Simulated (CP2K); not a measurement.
# PM6 run of InSi2H7 (SMILES [SiH3][SiH2][InH2])

Aim: the vertical electron affinity of InSi2H7 at PM6, from 2 runs. 

The calculation is run with CP2K 2026.2.

2 further runs of the same task are left out: 2 set aside as unsound or not needed.

### Step 1. Starting point

InSi2H7 has 10 atoms, charge 0, and is taken as a singlet. As SMILES, `[SiH3][SiH2][InH2]`. The shape is that of a PBE0-D4/def2-TZVP optimisation.

Bond lengths: Si1–Si2 2.339 Å, Si2–In3 2.571 Å, Si1–H4 1.488 Å, Si1–H5 1.489 Å, Si1–H6 1.489 Å, Si2–H7 1.491 Å, Si2–H8 1.492 Å, In3–H9 1.728 Å, In3–H10 1.728 Å. Some angles: Si1–Si2–In3 110.2°, Si1–Si2–H7 108.2°, Si1–Si2–H8 107.8°, In3–Si2–H7 111.9°, In3–Si2–H8 111.1°, Si2–Si1–H4 112.1°, Si2–Si1–H5 109.8°, Si2–Si1–H6 109.8°, Si2–In3–H9 121.0°, Si2–In3–H10 120.2°.

### Step 2. Energy and forces at PM6

molecule.inp reads:

```
&FORCE_EVAL
  METHOD QUICKSTEP
  &DFT
    # Quickstep
    &QS
      METHOD PM6
      EPS_DEFAULT 1.0E-10
      &SE
        &COULOMB
          CUTOFF [angstrom] 50
          RC_RANGE [angstrom] 0
        &END COULOMB
        &EXCHANGE
          CUTOFF [angstrom] 50
          RC_RANGE [angstrom] 0
        &END EXCHANGE
      &END SE
    &END QS
    # isolated system
    &POISSON
      PERIODIC NONE
      POISSON_SOLVER ANALYTIC
    &END POISSON
    &SCF
      SCF_GUESS ATOMIC
      EPS_SCF 1.0E-07
      MAX_SCF 150
      &DIAGONALIZATION
        ALGORITHM STANDARD
      &END DIAGONALIZATION
      &MIXING
        METHOD DIRECT_P_MIXING
        ALPHA 0.4
      &END MIXING
    &END SCF
    &PRINT
      &MOMENTS
        PERIODIC F
        REFERENCE COM
        MAX_MOMENT 1
      &END MOMENTS
      &MO ON
        ENERGIES T
        OCCUPATION_NUMBERS T
        NDIGITS 6
        &EACH
          QS_SCF 0
        &END EACH
        ADD_LAST NUMERIC
      &END MO
      &HIRSHFELD OFF
      &END HIRSHFELD
    &END PRINT
  &END DFT
  &SUBSYS
    &CELL
      ABC 21.8 19.9 20.7
      PERIODIC NONE
    &END CELL
    &COORD
      Si    -1.450900     0.732300    -0.821600
      Si     0.023100    -0.982700    -0.222400
      In     1.884800    -0.062700     1.293100
      H     -2.541100     0.248700    -1.711500
      H     -0.707700     1.812100    -1.527500
      H     -2.065700     1.320500     0.400500
      H     -0.761300    -2.056900     0.451800
      H      0.588700    -1.557900    -1.477300
      H      1.761400    -0.160900     3.013900
      H      3.268800     0.707500     0.601100
    &END COORD
    &TOPOLOGY
      &CENTER_COORDINATES
      &END CENTER_COORDINATES
    &END TOPOLOGY
  &END SUBSYS
  # extra output
  &PRINT
    &FORCES ON
    &END FORCES
  &END PRINT
&END FORCE_EVAL
&GLOBAL
  PROJECT_NAME molecule
  RUN_TYPE ENERGY_FORCE
  PRINT_LEVEL MEDIUM
&END GLOBAL
```

Started as:

```console
$ OMP_NUM_THREADS=1 cp2k.psmp -i molecule.inp > molecule.out 2>&1
```

What it wrote:

```text
CP2K| version string:                                       CP2K version 2026.2
 CP2K| Input file name                                              molecule.inp

 GLOBAL| Basis set file name                                           BASIS_SET
 GLOBAL| Potential file name                                           POTENTIAL
 GLOBAL| Coordinate file name                                      __STD_INPUT__
 GLOBAL| Method name                                                        CP2K
 GLOBAL| Project name                                                   molecule
 GLOBAL| Run type                                                   ENERGY_FORCE
 GLOBAL| FFT library                                                       FFTW3
 GLOBAL| Diagonalization library                                       ScaLAPACK
 GLOBAL| Global print level                                               MEDIUM
 GLOBAL| Total number of message passing processes                             1
 GLOBAL| Number of threads for this process                                    1
 GLOBAL| CPU model name                                                  UNKNOWN

 CELL| Volume [angstrom^3]:                                          8980.074000
 CELL| Vector a [angstrom]:      21.800     0.000     0.000   |a| =    21.800000
 CELL| Vector b [angstrom]:       0.000    19.900     0.000   |b| =    19.900000
 CELL| Vector c [angstrom]:       0.000     0.000    20.700   |c| =    20.700000
 CELL| Angle (b,c), alpha [degree]:                                    90.000000
 CELL| Angle (a,c), beta  [degree]:                                    90.000000
 CELL| Angle (a,b), gamma [degree]:                                    90.000000
 CELL| Numerically orthorhombic:                                             YES
 CELL| Periodicity                                                          NONE

 GENERATE|  Preliminary Number of Bonds generated:                             0
 GENERATE|  Achieved consistency in connectivity generation.

                                   2008 - 2015

 SEMIEMPIRICAL|                             Coulomb Integral cutoff/taper values
 SEMIEMPIRICAL| Cutoff [a.u.]                                             94.486
 SEMIEMPIRICAL| Taper  [a.u.]                                             94.486
 SEMIEMPIRICAL| Range  [a.u.]                                              0.000

 SEMIEMPIRICAL|                            Exchange Integral cutoff/taper values
 SEMIEMPIRICAL| Cutoff [a.u.]                                             94.486
 SEMIEMPIRICAL| Taper  [a.u.]                                             94.486
 SEMIEMPIRICAL| Range  [a.u.]                                              0.000

 ATOMIC KIND INFORMATION

  1. Atomic kind: Si                                    Number of atoms:       2

     Orbital Basis Set                                            Silicon_STO-6G

       Number of orbital shell sets:                                           3
       Number of orbital shells:                                               3
       Number of primitive Cartesian functions:                               18
       Number of Cartesian basis functions:                                   10
       Number of spherical basis functions:                                    9
       Norm type:                                                              2

     AE Potential information for                                        Silicon
       Gaussian exponent of the core charge distribution:               1.623245
       Electronic configuration (s p d ...):                       2   2   0   0

  2. Atomic kind: In                                    Number of atoms:       1

     Orbital Basis Set                                             Indium_STO-6G

       Number of orbital shell sets:                                           2
       Number of orbital shells:                                               2
       Number of primitive Cartesian functions:                               12
       Number of Cartesian basis functions:                                    4
       Number of spherical basis functions:                                    4
       Norm type:                                                              2

     AE Potential information for                                         Indium
       Gaussian exponent of the core charge distribution:               0.964506
       Electronic configuration (s p d ...):                       2   1   0   0

  3. Atomic kind: H                                     Number of atoms:       7

     Orbital Basis Set                                           Hydrogen_STO-6G

       Number of orbital shell sets:                                           1
       Number of orbital shells:                                               1
       Number of primitive Cartesian functions:                                6
       Number of Cartesian basis functions:                                    1
       Number of spherical basis functions:                                    1
       Norm type:                                                              2

     AE Potential information for                                       Hydrogen
       Gaussian exponent of the core charge distribution:              12.500000
       Electronic configuration (s p d ...):                       1   0   0   0

 MOLECULE KIND INFORMATION

 All atoms are their own molecule, skipping detailed information

 TOTAL NUMBERS AND MAXIMUM NUMBERS

  Total number of            - Atomic kinds:                                   3
                             - Atoms:                                         10
                             - Shell sets:                                    15
                             - Shells:                                        15
                             - Primitive Cartesian functions:                 90
                             - Cartesian basis functions:                     31
                             - Spherical basis functions:                     29

  Maximum angular momentum of the orbital basis functions:                     2

 MODULE QUICKSTEP: ATOMIC COORDINATES IN ANGSTROM

   Atom Kind Element         X             Y             Z       Z(eff)     Mass
      1    1 Si   14      9.085250     10.804700      8.877200   4.0000  28.0855
      2    1 Si   14     10.559250      9.089700      9.476400   4.0000  28.0855
      3    2 In   49     12.420950     10.009700     10.991900   3.0000 114.8180
      4    3 H     1      7.995050     10.321100      7.987300   1.0000   1.0079
      5    3 H     1      9.828450     11.884500      8.171300   1.0000   1.0079
      6    3 H     1      8.470450     11.392900     10.099300   1.0000   1.0079
      7    3 H     1      9.774850      8.015500     10.150600   1.0000   1.0079
      8    3 H     1     11.124850      8.514500      8.221500   1.0000   1.0079
      9    3 H     1     12.297550      9.911500     12.712700   1.0000   1.0079
     10    3 H     1     13.804950     10.779900     10.299900   1.0000   1.0079

 SCF PARAMETERS         Density guess:                                    ATOMIC
                        --------------------------------------------------------
                        max_scf:                                             150
                        max_scf_history:                                       0
                        max_diis:                                              4
                        --------------------------------------------------------
                        eps_scf:                                        1.00E-07
                        eps_scf_history:                                0.00E+00
                        eps_diis:                                       1.00E-01
                        eps_eigval:                                     1.00E-05
                        --------------------------------------------------------
                        level_shift [a.u.]:                             0.000000
                        --------------------------------------------------------
                        Mixing method:                           DIRECT_P_MIXING
                        --------------------------------------------------------
                        No outer SCF

 PW_GRID| Information for grid number                                          1
 PW_GRID| Cutoff [a.u.]                                                      1.0
 PW_GRID| spherical cutoff:                                                   NO
 PW_GRID|   Bounds   1            -10       9                Points:          20
 PW_GRID|   Bounds   2             -9       8                Points:          18
 PW_GRID|   Bounds   3             -9       8                Points:          18
 PW_GRID| Volume element (a.u.^3)   9.352         Volume (a.u.^3)     60600.5439
 PW_GRID| Grid span                                                    FULLSPACE

 POISSON| Solver                                                        ANALYTIC
 POISSON| Periodicity                                                       NONE

 Extrapolation method: initial_guess

 Number of electrons:                                                         18
 Number of occupied orbitals:                                                  9
 Number of molecular orbitals:                                                 9

 Number of orbital functions:                                                 29
 Number of independent orbital functions:                                     29

 SCF WAVEFUNCTION OPTIMIZATION

  Step     Update method      Time    Convergence         Total energy    Change
  ------------------------------------------------------------------------------
     1 P_Mix/Diag. 0.40E+00    0.0     0.74273505        -6.8040889234 -6.80E+00
     2 P_Mix/Diag. 0.40E+00    0.0     0.46966008        -8.0399650152 -1.24E+00
     3 P_Mix/Diag. 0.40E+00    0.0     0.29310804        -8.9953226411 -9.55E-01
     4 P_Mix/Diag. 0.40E+00    0.0     0.18194579        -9.6511287300 -6.56E-01
     5 P_Mix/Diag. 0.40E+00    0.0     0.11308927       -10.0766737103 -4.26E-01
     6 P_Mix/Diag. 0.40E+00    0.0     0.07066144       -10.3447780996 -2.68E-01
     7 DIIS/Diag.  0.42E-02    0.0     0.09306013       -10.5109765583 -1.66E-01
     8 DIIS/Diag.  0.22E-02    0.0     0.01295748       -10.7739732510 -2.63E-01
     9 DIIS/Diag.  0.30E-02    0.0     0.01751342       -10.7738534912  1.20E-04
    10 DIIS/Diag.  0.48E-02    0.0     0.04274965       -10.7733112892  5.42E-04
    11 DIIS/Diag.  0.35E-02    0.0     0.01386972       -10.7737540319 -4.43E-04
    12 DIIS/Diag.  0.44E-03    0.0     0.00146554       -10.7740375794 -2.84E-04
    13 DIIS/Diag.  0.21E-03    0.0     0.00178870       -10.7740405366 -2.96E-06
    14 DIIS/Diag.  0.46E-04    0.0     0.00026868       -10.7740419841 -1.45E-06
    15 DIIS/Diag.  0.11E-04    0.0     0.00006864       -10.7740420603 -7.62E-08
    16 DIIS/Diag.  0.36E-05    0.0     0.00003029       -10.7740420641 -3.81E-09
    17 DIIS/Diag.  0.12E-05    0.0     0.00001114       -10.7740420646 -4.60E-10
    18 DIIS/Diag.  0.37E-06    0.0     0.00000478       -10.7740420647 -8.64E-11
    19 DIIS/Diag.  0.12E-06    0.0     0.00000060       -10.7740420647 -9.05E-12
    20 DIIS/Diag.  0.68E-07    0.0     0.00000025       -10.7740420647 -5.79E-13
    21 DIIS/Diag.  0.57E-07    0.0     0.00000066       -10.7740420647 -8.70E-14
    22 DIIS/Diag.  0.24E-07    0.0     0.00000049       -10.7740420647 -1.08E-13
    23 DIIS/Diag.  0.27E-07    0.0     0.00000014       -10.7740420647  4.09E-14
    24 DIIS/Diag.  0.18E-07    0.0     0.00000007       -10.7740420647 -5.68E-14

  *** SCF run converged in    24 steps ***

  Core-core repulsion energy [eV]:                            591.77195654836567
  Core Hamiltonian energy [eV]:                              -404.31399839817760
  Two-electron integral energy [eV]:                         -961.26910491880187
  Electronic energy [eV]:                                    -884.94855085757854

  Total energy [eV]:                                         -293.17659430921282

  Atomic reference energy [eV]:                               295.92277827933833
  Heat of formation [kcal/mol]:                                63.32851181577989

 MO| EIGENVALUES AND OCCUPATION NUMBERS
 MO|
 MO|  Index      Eigenvalue [a.u.]        Eigenvalue [eV]             Occupation
 MO|      1              -0.748060             -20.355756               2.000000
 MO|      2              -0.656785             -17.872034               2.000000
 MO|      3              -0.500892             -13.629956               2.000000
 MO|      4              -0.459174             -12.494770               2.000000
 MO|      5              -0.439903             -11.970382               2.000000
 MO|      6              -0.432189             -11.760451               2.000000
 MO|      7              -0.415278             -11.300287               2.000000
 MO|      8              -0.365946              -9.957889               2.000000
 MO|      9              -0.321461              -8.747397               2.000000
 MO| Sum:                                                              18.000000
 MO| E(Fermi):           -0.321461 a.u.         -8.747397 eV

 POPULATION ANALYSIS

  # Atom   Element   Kind        Atomic population                    Net charge
       1      Si        1                 3.959680                      0.040320
       2      Si        1                 4.125826                     -0.125826
       3      In        2                 2.923858                      0.076142
       4      H         3                 1.005570                     -0.005570
       5      H         3                 1.010888                     -0.010888
       6      H         3                 1.011647                     -0.011647
       7      H         3                 0.997758                      0.002242
       8      H         3                 0.997367                      0.002633
       9      H         3                 0.983702                      0.016298
      10      H         3                 0.983703                      0.016297
 # Total charge                          18.000000                      0.000000

 SE_DIPOLE| Dipole type                                             non-periodic
 SE_DIPOLE| Moment [a.u.]          -0.30571433      -0.07255820      -0.22868127
 SE_DIPOLE| Moment [Debye]         -0.77704824      -0.18442452      -0.58124974
 SE_DIPOLE| Derivative [a.u.]       0.00000000       0.00000000       0.00000000

 ENERGY| Total FORCE_EVAL ( QS ) energy [hartree]            -10.774042064699149

 FORCES| Atomic forces [hartree/bohr]
 FORCES|   Atom     x               y               z               |f|
 FORCES|      1  1.94175840E-02 -1.86735574E-02  9.16085698E-03   2.84546238E-02
 FORCES|      2  3.73588532E-02  4.99846193E-02  3.79862927E-02   7.30554893E-02
 FORCES|      3 -9.95825861E-02 -5.04520370E-02 -8.13972795E-02   1.38157941E-01
 FORCES|      4 -3.33485697E-03 -8.83232460E-04 -2.59947283E-03   4.31956358E-03
 FORCES|      5  9.78545443E-04  3.76066364E-03 -2.39714882E-03   4.56579288E-03
 FORCES|      6 -2.62963234E-03  2.44619459E-03  2.70087365E-03   4.49372370E-03
 FORCES|      7 -1.20940221E-03 -5.87723573E-03  3.79911780E-03   7.10196097E-03
 FORCES|      8  4.28558320E-03 -3.92430587E-03 -4.05826947E-03   7.08773243E-03
 FORCES|      9 -5.80686127E-03 -4.41621309E-03  6.35533263E-02   6.39706797E-02
 FORCES|     10  5.05227730E-02  2.80351040E-02 -2.67482968E-02   6.36709434E-02
 FORCES| Sum     0.00000000E+00 -1.17961196E-16 -5.20417043E-17
 FORCES| Total atomic force                                       1.28930923E-16

 MEMORY| Estimated peak process memory [MiB]                                 139

 -------------------------------------------------------------------------------
 ----                             MULTIGRID INFO                            ----
 -------------------------------------------------------------------------------
 total grid count     :          1332              cutoff [a.u.]            1.00

 -------------------------------------------------------------------------------
 -                                                                             -
 -                                T I M I N G                                  -
 -                                                                             -
 -------------------------------------------------------------------------------
 SUBROUTINE                       CALLS  ASD         SELF TIME        TOTAL TIME
                                MAXIMUM       AVERAGE  MAXIMUM  AVERAGE  MAXIMUM
 CP2K                                 1  1.0    0.004    0.004    0.066    0.066
 qs_forces                            1  2.0    0.000    0.000    0.054    0.054
 qs_energies                          1  3.0    0.000    0.000    0.050    0.050
 scf_env_do_scf                       1  4.0    0.000    0.000    0.048    0.048
 scf_env_do_scf_inner_loop           24  5.0    0.002    0.002    0.048    0.048
 qs_scf_new_mos                      24  6.0    0.000    0.000    0.029    0.029
 rebuild_ks_matrix                   25  6.9    0.000    0.000    0.015    0.015
 build_se_fock_matrix                25  7.9    0.000    0.000    0.015    0.015
 calculate_dm_sparse                 24  7.0    0.000    0.000    0.015    0.015
 cp_dbcsr_plus_fm_fm_t               24  8.0    0.000    0.000    0.015    0.015
 qs_ks_update_qs_env                 24  6.0    0.000    0.000    0.014    0.014
 dbcsr_multiply_generic              24  9.0    0.001    0.001    0.012    0.012
 build_fock_matrix_coulomb           25  8.9    0.004    0.004    0.009    0.009
 qs_init_subsys                       1  2.0    0.001    0.001    0.006    0.006
 eigensolver_simple                  24  7.0    0.001    0.001    0.005    0.005
 -------------------------------------------------------------------------------

 -------------------------------------------------------------------------------
```

It took 0.47 s on 1 thread of Arm Neoverse N1, shared host; peak memory 0.14 GiB.

[end of part 1 of 2]
